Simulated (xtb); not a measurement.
# C3H4NO (SMILES C=[C]NC=O) at GFN0-xTB

What is the electronic atomisation energy of C3H4NO at GFN0-xTB? 

The results are computed with xtb 6.7.1.

5 further runs of the same task are left out: 5 set aside as unsound or not needed.

## (1) The structure to begin with

The species is C3H4NO (9 atoms), meant as a doublet with charge 0. As SMILES, `C=[C]NC=O`. The coordinates come from a GFN2-xTB relaxation. This is one conformer, not always the lowest.

Bond lengths: C1–C2 1.298 Å, C2–N3 1.345 Å, N3–C4 1.374 Å, C4–O5 1.205 Å, C1–H6 1.088 Å, C1–H7 1.077 Å, N3–H8 1.013 Å, C4–H9 1.104 Å. Angles: C1–C2–N3 139.9°, C2–N3–C4 124.7°, N3–C4–O5 125.3°, C2–C1–H6 123.1°, C2–C1–H7 121.4°, C2–N3–H8 116.7°, C4–N3–H8 118.0°, N3–C4–H9 111.1°, O5–C4–H9 123.6°, H6–C1–H7 115.5°.

## (2) Energy and gradient at GFN0-xTB

Contents of input.xyz:

```xyz
9

C      0.20927     1.23548     1.21076
C     -0.29379     0.07859     0.90410
N     -0.14239    -0.90119    -0.00546
C     -0.16099    -0.71472    -1.36620
O     -0.18035     0.35420    -1.92195
H      1.14019     1.60990     0.78912
H     -0.25425     1.87080     1.94667
H     -0.14788    -1.85197     0.34354
H     -0.16978    -1.68109    -1.90059
```

Started as:

```console
$ xtb input.xyz -c 0 --uhf 1 --gfn 0 --grad --json > out.txt 2> xtb.err
```

Standard output:

```text
* xtb version 6.7.1
[...]
          :  # basis functions                  28          :
[...]
          :  # electrons                        27          :
[...]
 Zeroth order Hamiltonian       ...        0 min,  0.000 sec ( 11.811%)
[...]
         ::                     SUMMARY                     ::
         :::::::::::::::::::::::::::::::::::::::::::::::::::::
         :: total energy             -14.679865028256 Eh    ::
         :: gradient norm              0.027141447664 Eh/a0 ::
         :: HOMO-LUMO gap              2.502329595727 eV    ::
         ::.................................................::
         :: H0 energy                -14.771081638863 Eh    ::
         :: repulsion energy           0.210794981473 Eh    ::
         :: electrostat energy        -0.079726527639 Eh    ::
         :: -> Gsolv                   0.000000000000 Eh    ::
         ::    -> Gsasa                0.000000000000 Eh    ::
         ::    -> Gshift               0.000000000000 Eh    ::
         :: dispersion energy         -0.002039473775 Eh    ::
         :: short-range corr.         -0.037812369452 Eh    ::
         :: add. restraining           0.000000000000 Eh    ::
         :: total charge               0.000000000000 e     ::
         :::::::::::::::::::::::::::::::::::::::::::::::::::::
[...]
        14        1.0000           -0.3467658              -9.4360 (HOMO)
        15                         -0.2548069              -6.9336 (LUMO)
[...]
          | TOTAL ENERGY              -14.679865028256 Eh   |
          | GRADIENT NORM               0.027141447664 Eh/α |
          | HOMO-LUMO GAP               2.502329595727 eV   |
           -------------------------------------------------
[...]
```

Standard error:

```text
normal termination of xtb
```

It took 0.048 s on 1 thread of Intel Xeon Platinum 8488C (Sapphire Rapids), shared host.

## (3) The C atom: a single-point energy at GFN0-xTB

Contents of .CHRG:

```
0
```

Contents of .UHF:

```
2
```

Contents of coord:

```
$coord angs
     0.0000000     0.0000000     0.0000000  C
$end
```

Run the same way, it converges to -1.87986 Eh (log not shown).

## (4) The H atom: the energy at GFN0-xTB

Contents of xtb.inp:

```
$chrg 0
$spin 1
$end
```

Contents of coord:

```
$coord
      0.000000000000      0.000000000000      0.000000000000  h
$end
```

Run the same way, it converges to -0.43814 Eh (log not shown).

## (5) The N atom: a single-point energy at GFN0-xTB

Contents of xcontrol:

```
$chrg 0
$spin 3
$end
```

Contents of geom.xyz:

```xyz
1

N      0.00000000     0.00000000     0.00000000
```

Run the same way, it converges to -2.65700 Eh (log not shown).

## (6) The O atom: a single-point energy at GFN0-xTB

Contents of detailed.inp:

```
$chrg 0
$spin 2
$end
```

Contents of coord:

```
$coord
      0.000000000000      0.000000000000      0.000000000000  o
$end
```

Started as:

```console
$ xtb coord -I detailed.inp --gfn 0 --parallel 1 > coord.out
```

Standard output:

```text
* xtb version 6.7.1
[...]
          :  # basis functions                   4          :
[...]
          :  # electrons                         6          :
[...]
 Zeroth order Hamiltonian       ...        0 min,  0.000 sec ( 16.758%)
[...]
         ::                     SUMMARY                     ::
         :::::::::::::::::::::::::::::::::::::::::::::::::::::
         :: total energy              -3.060335726782 Eh    ::
         :: gradient norm              0.000000000000 Eh/a0 ::
         :: HOMO-LUMO gap              0.000000000000 eV    ::
         ::.................................................::
         :: H0 energy                 -3.060335726782 Eh    ::
         :: repulsion energy           0.000000000000 Eh    ::
         :: electrostat energy         0.000000000000 Eh    ::
         :: -> Gsolv                   0.000000000000 Eh    ::
         ::    -> Gsasa                0.000000000000 Eh    ::
         ::    -> Gshift               0.000000000000 Eh    ::
         :: dispersion energy          0.000000000000 Eh    ::
         :: short-range corr.          0.000000000000 Eh    ::
         :: add. restraining           0.000000000000 Eh    ::
         :: total charge               0.000000000000 e     ::
         :::::::::::::::::::::::::::::::::::::::::::::::::::::
[...]
         4        1.3333           -0.4351133             -11.8400 (HOMO)
      -------------------------------------------------------------
[...]
          | TOTAL ENERGY               -3.060335726782 Eh   |
          | GRADIENT NORM               0.000000000000 Eh/α |
          | HOMO-LUMO GAP              11.840036300000 eV   |
           -------------------------------------------------
[...]
```

Standard error:

```text
normal termination of xtb
```

It took 0.043 s on 1 thread of Intel Xeon Platinum 8488C (Sapphire Rapids), shared host.

## (7) Outcome

Level: GFN0-xTB.

```
                                quantity         value
                  molecule: total energy  -14.67987 Eh
                 molecule: dipole moment        4.50 D
   molecule: HOMO energy (partly filled)      -9.44 eV
                   molecule: LUMO energy      -6.93 eV
             molecule: dispersion energy  -5.35 kJ/mol
      molecule: largest force on an atom    1.129 eV/Å
molecule: mean polarisability (D4 model)    48.8 bohr³
                    C atom: total energy   -1.87986 Eh
                   C atom: dipole moment        0.00 D
     C atom: HOMO energy (partly filled)      -9.80 eV
                     C atom: LUMO energy      -9.80 eV
  C atom: mean polarisability (D4 model)    12.3 bohr³
                    H atom: total energy   -0.43814 Eh
                   H atom: dipole moment        0.00 D
     H atom: HOMO energy (partly filled)     -11.92 eV
  H atom: mean polarisability (D4 model)     5.0 bohr³
                    N atom: total energy   -2.65700 Eh
                   N atom: dipole moment        0.00 D
     N atom: HOMO energy (partly filled)     -11.54 eV
  N atom: mean polarisability (D4 model)     7.5 bohr³
                    O atom: total energy   -3.06034 Eh
                   O atom: dipole moment        0.00 D
     O atom: HOMO energy (partly filled)     -11.84 eV
  O atom: mean polarisability (D4 model)     5.2 bohr³
           electronic atomisation energy     42.732 eV
```

**Reading.** The method runs without spin polarisation, so open shells lack the exchange term that lowers high spin: such energies come out too high. The largest force (molecule) is 1.13 eV/Å: the shape isn't a stationary point for this species at this level. Taking the molecule apart into free atoms costs 42.73 eV (4123 kJ/mol), before zero-point energy and without spin-orbit coupling. Tight-binding and semi-empirical models aren't fitted to free atoms, so this value can be far from the true one.
